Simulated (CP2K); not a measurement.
**A workflow on AsF3 (arsenic trifluoride)**

Aim: energy and forces (PBE/def2-TZVP), then energy and gradient, then energy and forces, then energy and forces, then energy and gradient of AsF3 (arsenic trifluoride). The setting varied is the ot preconditioner. 

Program for the calculation: CP2K 2026.2.

## 1. The molecule

AsF3 has 4 atoms, charge 0, and is taken as a singlet. SMILES: `F[As](F)F`. Geometry: a GFN2-xTB relaxation, a rough one for these elements and not checked as a minimum.

Bond lengths: F1–As2 1.720 Å, As2–F3 1.720 Å, As2–F4 1.720 Å. Angles: F1–As2–F3 92.9°, F1–As2–F4 92.8°, F3–As2–F4 92.8°.

## 2. Energy and gradient at PBE/def2-TZVP (run 1)

qs.inp reads:

```
&GLOBAL
  PROJECT qs
  RUN_TYPE ENERGY_FORCE
  PRINT_LEVEL MEDIUM
&END GLOBAL
&FORCE_EVAL
  METHOD QS
  &DFT
    BASIS_SET_FILE_NAME ./def2_tzvp.basis
    POTENTIAL_FILE_NAME POTENTIAL
    ! Quickstep
    &QS
      METHOD GAPW
      EPS_DEFAULT 1.0E-10
    &END QS
    ! real-space grids
    &MGRID
      CUTOFF 280
      REL_CUTOFF 50
      NGRIDS 4
    &END MGRID
    &POISSON
      PERIODIC NONE
      POISSON_SOLVER MULTIPOLE
    &END POISSON
    ! self-consistent field
    &SCF
      SCF_GUESS ATOMIC
      EPS_SCF 1.0E-06
      MAX_SCF 50
      &OT
        MINIMIZER DIIS
        PRECONDITIONER FULL_ALL
      &END OT
      &OUTER_SCF
        EPS_SCF 1.0E-06
        MAX_SCF 6
      &END OUTER_SCF
    &END SCF
    ! functional
    &XC
      &XC_FUNCTIONAL PBE
      &END XC_FUNCTIONAL
    &END XC
    &PRINT
      &MOMENTS
        PERIODIC F
        REFERENCE COM
        MAX_MOMENT 1
      &END MOMENTS
      &MO_CUBES
        NLUMO 3
        NHOMO -1
        WRITE_CUBE F
      &END MO_CUBES
      &HIRSHFELD OFF
      &END HIRSHFELD
    &END PRINT
  &END DFT
  ! atoms, cell and kinds
  &SUBSYS
    ! vacuum box
    &CELL
      ABC 8.7 8.8 9.4
      PERIODIC NONE
    &END CELL
    &COORD
      F     -0.422490     0.400770     1.336680
      As    -0.493240    -0.488210    -0.134190
      F      1.191490    -0.833320    -0.106760
      F     -0.275770     0.920760    -1.095730
    &END COORD
    &TOPOLOGY
      &CENTER_COORDINATES
      &END CENTER_COORDINATES
    &END TOPOLOGY
    &KIND F
      BASIS_SET def2-TZVP
      POTENTIAL ALL
    &END KIND
    &KIND As
      BASIS_SET def2-TZVP
      POTENTIAL ALL
    &END KIND
  &END SUBSYS
  ! extra output
  &PRINT
    &FORCES ON
    &END FORCES
  &END PRINT
&END FORCE_EVAL
```

On the command line:

```console
$ OMP_NUM_THREADS=1 cp2k.psmp -i qs.inp > qs.out 2>&1
```

The program printed:

```text
CP2K| version string:                                       CP2K version 2026.2
[...]
 GLOBAL| Method name                                                        CP2K
[...]
 GLOBAL| Run type                                                   ENERGY_FORCE
[...]
 DFT| Spin restricted Kohn-Sham (RKS) calculation                            RKS
 DFT| Multiplicity                                                             1
[...]
 DFT| Charge                                                                   0
[...]
 FUNCTIONAL| PBE:
 QS| Method:                                                                GAPW
[...]
 QS| Density cutoff [a.u.]:                                                140.0
[...]
 QS| Relative density cutoff [a.u.]:                                        25.0
[...]
                             - Atoms:                                          4
[...]
                             - Spherical basis functions:                    141
[...]
 Number of electrons:                                                         60
[...]
     1 OT DIIS     0.15E+00    0.4     0.41070061     -2464.2139513224 -2.46E+03
[...]
    18 OT DIIS     0.15E+00    0.4     0.00000046     -2535.0201547317 -6.74E-08
  *** SCF run converged in    18 steps ***
[...]
  Overlap energy of the core charge distribution:               0.00000227774654
  Self energy of the core charge distribution:               -904.46176182699696
  Core Hamiltonian energy:                                  -1826.81276814492708
  Hartree energy:                                              97.62492195424782
  Exchange-correlation energy:                                -24.13576211262814
[...]
  Dipole moment [Debye]
    X= -0.1822184E+01 Y= -0.1810954E+01 Z= -0.5026331E+00  Total=      2.6177372
[...]
 WARNING : did not converge in ot_eigensolver
 number of iterations          299  exceeded maximum
 current gradient / target gradient   2.3935933251172963E-004  /    1.0000000000000001E-005
[...]
 HOMO - LUMO gap [eV] :    6.546843
[...]
 ENERGY| Total FORCE_EVAL ( QS ) energy [hartree]          -2535.020154824746442
 FORCES| Atomic forces [hartree/bohr]
 FORCES|   Atom     x               y               z               |f|
 FORCES|      1 -6.10673068E-03  2.88009769E-03  1.42507561E-02   1.57693110E-02
 FORCES|      2 -7.72515879E-04 -9.95868931E-04 -1.56783270E-04   1.27008531E-03
 FORCES|      3  1.14176450E-02 -1.05803819E-02 -1.53621946E-03   1.56418372E-02
 FORCES|      4 -4.50312925E-03  8.71357201E-03 -1.25326787E-02   1.59145388E-02
 FORCES| Sum     3.52691897E-05  1.74188264E-05  2.50746584E-05
 FORCES| Total atomic force                                       4.66483628E-05
[...]
```

Wall time 29 s (1 thread of AMD EPYC 9R45 (Zen 5), shared host); peak memory 0.53 GiB.

## 3. Energy and gradient at PBE/def2-TZVP (run 2)

job.inp reads:

```
&FORCE_EVAL
   METHOD Quickstep
   &DFT
      BASIS_SET_FILE_NAME ./def2_tzvp.basis
      POTENTIAL_FILE_NAME POTENTIAL
      CHARGE 0
      MULTIPLICITY 1
      &QS
         METHOD GAPW
         EPS_DEFAULT 1.0E-10
      &END QS
      &MGRID
         CUTOFF 280
         REL_CUTOFF 50
         NGRIDS 4
      &END MGRID
      &POISSON
         PERIODIC NONE
         POISSON_SOLVER MULTIPOLE
      &END POISSON
      &SCF
         SCF_GUESS ATOMIC
         EPS_SCF 1.0E-06
         MAX_SCF 50
         &OT ON
            MINIMIZER DIIS
            PRECONDITIONER FULL_SINGLE_INVERSE
         &END OT
         &OUTER_SCF
            EPS_SCF 1.0E-06
            MAX_SCF 6
         &END OUTER_SCF
      &END SCF
      &XC
         &XC_FUNCTIONAL PBE
         &END XC_FUNCTIONAL
      &END XC
      &PRINT
         &MOMENTS
            PERIODIC F
            REFERENCE COM
            MAX_MOMENT 1
         &END MOMENTS
         &MO_CUBES
            NLUMO 3
            NHOMO -1
            WRITE_CUBE F
         &END MO_CUBES
         &HIRSHFELD OFF
         &END HIRSHFELD
      &END PRINT
   &END DFT
   &SUBSYS
      &CELL
         ABC [angstrom] 8.7 8.8 9.4
         PERIODIC NONE
      &END CELL
      &COORD
         F     -0.422490     0.400770     1.336680
         As    -0.493240    -0.488210    -0.134190
         F      1.191490    -0.833320    -0.106760
         F     -0.275770     0.920760    -1.095730
      &END COORD
      &TOPOLOGY
         &CENTER_COORDINATES
         &END CENTER_COORDINATES
      &END TOPOLOGY
      &KIND F
         BASIS_SET def2-TZVP
         POTENTIAL ALL
      &END KIND
      &KIND As
         BASIS_SET def2-TZVP
         POTENTIAL ALL
      &END KIND
   &END SUBSYS
   &PRINT
      &FORCES ON
      &END FORCES
   &END PRINT
&END FORCE_EVAL
&GLOBAL
   PROJECT job
   RUN_TYPE ENERGY_FORCE
   PRINT_LEVEL MEDIUM
&END GLOBAL
```

On the command line:

```console
$ OMP_NUM_THREADS=1 cp2k.psmp -i job.inp > job.out 2>&1
```

The program printed:

```text
CP2K| version string:                                       CP2K version 2026.2
 CP2K| Input file name                                                   job.inp

[... 356 lines left out ...]
  outer SCF iter =    1 RMS gradient =   0.27E+01 energy =      -1820.1305192422
[... 170 lines left out ...]
  Decoupling Energy:                                               0.0001203401
[... 158 lines left out ...]
  Decoupling Energy:                                               0.0017283952
[... 158 lines left out ...]
  Decoupling Energy:                                               0.0041978697
[... 158 lines left out ...]
  Decoupling Energy:                                               0.0007208197
[... 171 lines left out ...]
  Total energy:                                             -2110.43653836451722
[... 1 line left out ...]
  outer SCF iter =    7 RMS gradient =   0.11E+02 energy =      -2110.4365383645
  outer SCF loop FAILED to converge after    7 iterations or  350 steps

 *******************************************************************************
 *   ___                                                                       *
 *  /   \                                                                      *
 * [ABORT]                                                                     *
 *  \___/     SCF run NOT converged. To continue the calculation regardless,   *
 *    |             please set the keyword IGNORE_CONVERGENCE_FAILURE.         *
 *  O/|                                                                        *
 * /| |                                                                        *
 * / \                                                            qs_scf.F:702 *
 *******************************************************************************

 ===== Routine Calling Stack =====

            4 scf_env_do_scf
            3 qs_energies
            2 qs_forces
            1 CP2K
```

Wall time 2.2 min (1 thread of AMD EPYC 9R45 (Zen 5), shared host); peak memory 0.53 GiB.

The run stopped without converging.

## 4. Energy and gradient at PBE/def2-TZVP (run 3)

calc.inp reads:

```
&GLOBAL
 PROJECT_NAME calc
 RUN_TYPE ENERGY_FORCE
 PRINT_LEVEL MEDIUM
&END GLOBAL
&FORCE_EVAL
 METHOD QUICKSTEP
 &DFT
  BASIS_SET_FILE_NAME ./def2_tzvp.basis
  POTENTIAL_FILE_NAME POTENTIAL
  &QS
   METHOD GAPW
   EPS_DEFAULT 1.0E-10
  &END QS
  &MGRID
   CUTOFF 280
   REL_CUTOFF 50
   NGRIDS 4
  &END MGRID
  &POISSON
   PERIODIC NONE
   POISSON_SOLVER MULTIPOLE
  &END POISSON
  &SCF
   SCF_GUESS ATOMIC
   EPS_SCF 1.0E-06
   MAX_SCF 50
   &OT
    MINIMIZER DIIS
    PRECONDITIONER FULL_KINETIC
   &END OT
   &OUTER_SCF
    EPS_SCF 1.0E-06
    MAX_SCF 6
   &END OUTER_SCF
  &END SCF
  &XC
   &XC_FUNCTIONAL PBE
   &END XC_FUNCTIONAL
  &END XC
  &PRINT
   &MOMENTS
    PERIODIC F
    REFERENCE COM
    MAX_MOMENT 1
   &END MOMENTS
   &MO_CUBES
    NLUMO 3
    NHOMO -1
    WRITE_CUBE F
   &END MO_CUBES
   &HIRSHFELD OFF
   &END HIRSHFELD
  &END PRINT
 &END DFT
 # atoms, cell and kinds
 &SUBSYS
  # box in angstrom
  &CELL
   ABC 8.7 8.8 9.4
   PERIODIC NONE
  &END CELL
  &COORD
   F     -0.422490     0.400770     1.336680
   As    -0.493240    -0.488210    -0.134190
   F      1.191490    -0.833320    -0.106760
   F     -0.275770     0.920760    -1.095730
  &END COORD
  &TOPOLOGY
   &CENTER_COORDINATES
   &END CENTER_COORDINATES
  &END TOPOLOGY
  &KIND F
   BASIS_SET def2-TZVP
   POTENTIAL ALL
  &END KIND
  &KIND As
   BASIS_SET def2-TZVP
   POTENTIAL ALL
  &END KIND
 &END SUBSYS
 &PRINT
  &FORCES ON
  &END FORCES
 &END PRINT
&END FORCE_EVAL
```

On the command line:

```console
$ OMP_NUM_THREADS=1 cp2k.psmp -i calc.inp > calc.out 2>&1
```

The program printed:

```text
CP2K| version string:                                       CP2K version 2026.2
 CP2K| Input file name                                                  calc.inp

[... 414 lines left out ...]
  Decoupling Energy:                                               0.0622509789
[... 176 lines left out ...]
  Total energy:                                             -2141.85967282770616
[... 174 lines left out ...]
  Decoupling Energy:                                               0.0071028442
[... 163 lines left out ...]
  Decoupling Energy:                                               0.0011433664
[... 163 lines left out ...]
  Decoupling Energy:                                               0.0046094050
[... 176 lines left out ...]
  Total energy:                                             -1645.38014203678017
[... 1 line left out ...]
  outer SCF iter =    7 RMS gradient =   0.40E+01 energy =      -1645.3801420368
  outer SCF loop FAILED to converge after    7 iterations or  350 steps

 *******************************************************************************
 *   ___                                                                       *
 *  /   \                                                                      *
 * [ABORT]                                                                     *
 *  \___/     SCF run NOT converged. To continue the calculation regardless,   *
 *    |             please set the keyword IGNORE_CONVERGENCE_FAILURE.         *
 *  O/|                                                                        *
 * /| |                                                                        *
 * / \                                                            qs_scf.F:702 *
 *******************************************************************************

 ===== Routine Calling Stack =====

            4 scf_env_do_scf
            3 qs_energies
            2 qs_forces
            1 CP2K
```

Run time: 2.2 min. Hardware: 1 thread of AMD EPYC 9R45 (Zen 5), shared host; peak memory 0.53 GiB.

No converged result was reached.

Run 4 isn't shown in full; the table further down has it.

## 5. Energy and gradient at PBE/def2-TZVP (run 5)

gas.inp reads:

```
&GLOBAL
    PROJECT gas
    RUN_TYPE ENERGY_FORCE
    PRINT_LEVEL MEDIUM
&END GLOBAL

&FORCE_EVAL
    METHOD Quickstep
    &DFT
        BASIS_SET_FILE_NAME ./def2_tzvp.basis
        POTENTIAL_FILE_NAME POTENTIAL
        CHARGE 0
        MULTIPLICITY 1
        ! Quickstep
        &QS
            METHOD GAPW
            EPS_DEFAULT 1.0E-10
        &END QS
        ! plane-wave cutoff in Ry
        &MGRID
            CUTOFF 280
            REL_CUTOFF 50
            NGRIDS 4
        &END MGRID
        &POISSON
            PERIODIC NONE
            POISSON_SOLVER MULTIPOLE
        &END POISSON
        ! SCF settings
        &SCF
            SCF_GUESS ATOMIC
            EPS_SCF 1.0E-06
            MAX_SCF 50
            &OT ON
                MINIMIZER DIIS
                PRECONDITIONER NONE
            &END OT
            &OUTER_SCF
                EPS_SCF 1.0E-06
                MAX_SCF 6
            &END OUTER_SCF
        &END SCF
        &XC
            &XC_FUNCTIONAL PBE
            &END XC_FUNCTIONAL
        &END XC
        &PRINT
            &MOMENTS
                PERIODIC F
                REFERENCE COM
                MAX_MOMENT 1
            &END MOMENTS
            &MO_CUBES
                NLUMO 3
                NHOMO -1
                WRITE_CUBE F
            &END MO_CUBES
            &HIRSHFELD OFF
            &END HIRSHFELD
        &END PRINT
    &END DFT
    &SUBSYS
        &CELL
            ABC [angstrom] 8.7 8.8 9.4
            PERIODIC NONE
        &END CELL
        &COORD
            F     -0.422490     0.400770     1.336680
            As    -0.493240    -0.488210    -0.134190
            F      1.191490    -0.833320    -0.106760
            F     -0.275770     0.920760    -1.095730
        &END COORD
        &TOPOLOGY
            &CENTER_COORDINATES
            &END CENTER_COORDINATES
        &END TOPOLOGY
        &KIND F
            BASIS_SET def2-TZVP
            POTENTIAL ALL
        &END KIND
        &KIND As
            BASIS_SET def2-TZVP
            POTENTIAL ALL
        &END KIND
    &END SUBSYS
    ! extra output
    &PRINT
        &FORCES ON
        &END FORCES
    &END PRINT
&END FORCE_EVAL
```

On the command line:

```console
$ OMP_NUM_THREADS=1 cp2k.psmp gas.inp > gas.out
```

The program printed:

```text
CP2K| version string:                                       CP2K version 2026.2
 CP2K| Input file name                                                   gas.inp

[... 355 lines left out ...]
  outer SCF iter =    1 RMS gradient =   0.13E+02 energy =      -1659.1288442614
[... 168 lines left out ...]
  Decoupling Energy:                                               0.0060778001
[... 157 lines left out ...]
  Decoupling Energy:                                               0.0383787800
[... 157 lines left out ...]
  Decoupling Energy:                                               0.0355245124
[... 157 lines left out ...]
  Decoupling Energy:                                               0.0782057851
[... 170 lines left out ...]
  Total energy:                                             -1650.60781635664580
[... 1 line left out ...]
  outer SCF iter =    7 RMS gradient =   0.11E+02 energy =      -1650.6078163566
  outer SCF loop FAILED to converge after    7 iterations or  350 steps

 *******************************************************************************
 *   ___                                                                       *
 *  /   \                                                                      *
 * [ABORT]                                                                     *
 *  \___/     SCF run NOT converged. To continue the calculation regardless,   *
 *    |             please set the keyword IGNORE_CONVERGENCE_FAILURE.         *
 *  O/|                                                                        *
 * /| |                                                                        *
 * / \                                                            qs_scf.F:702 *
 *******************************************************************************

 ===== Routine Calling Stack =====

            4 scf_env_do_scf
            3 qs_energies
            2 qs_forces
            1 CP2K
```

It took 2.4 min on 1 thread of AMD EPYC 9R45 (Zen 5), shared host; peak memory 0.53 GiB.

No converged result was reached.

## 6. Overview of the runs

```csv
run,ot preconditioner,energy (Eh),wall time
1,FULL_ALL,-2535.020155,29 s
2,FULL_SINGLE_INVERSE,not converged,2.2 min
3,FULL_KINETIC,not converged,2.2 min
4,FULL_S_INVERSE,not converged,2.1 min
5,NONE,not converged,2.4 min
```

## 7. Outcome

| quantity | value |
| --- | --- |
| run 1, PBE/def2-TZVP: total energy | -2535.02015 Eh |
| run 1, PBE/def2-TZVP: dipole moment | 2.62 D |
| run 1, PBE/def2-TZVP: HOMO energy | -8.56 eV |
| run 1, PBE/def2-TZVP: LUMO energy | -2.01 eV |
| run 1, PBE/def2-TZVP: HOMO–LUMO gap | 6.55 eV |
| run 1, PBE/def2-TZVP: largest force on an atom | 0.818 eV/Å |

All runs together took 9.4 min, the longest 2.4 min. 4 of the 5 runs did not end normally.
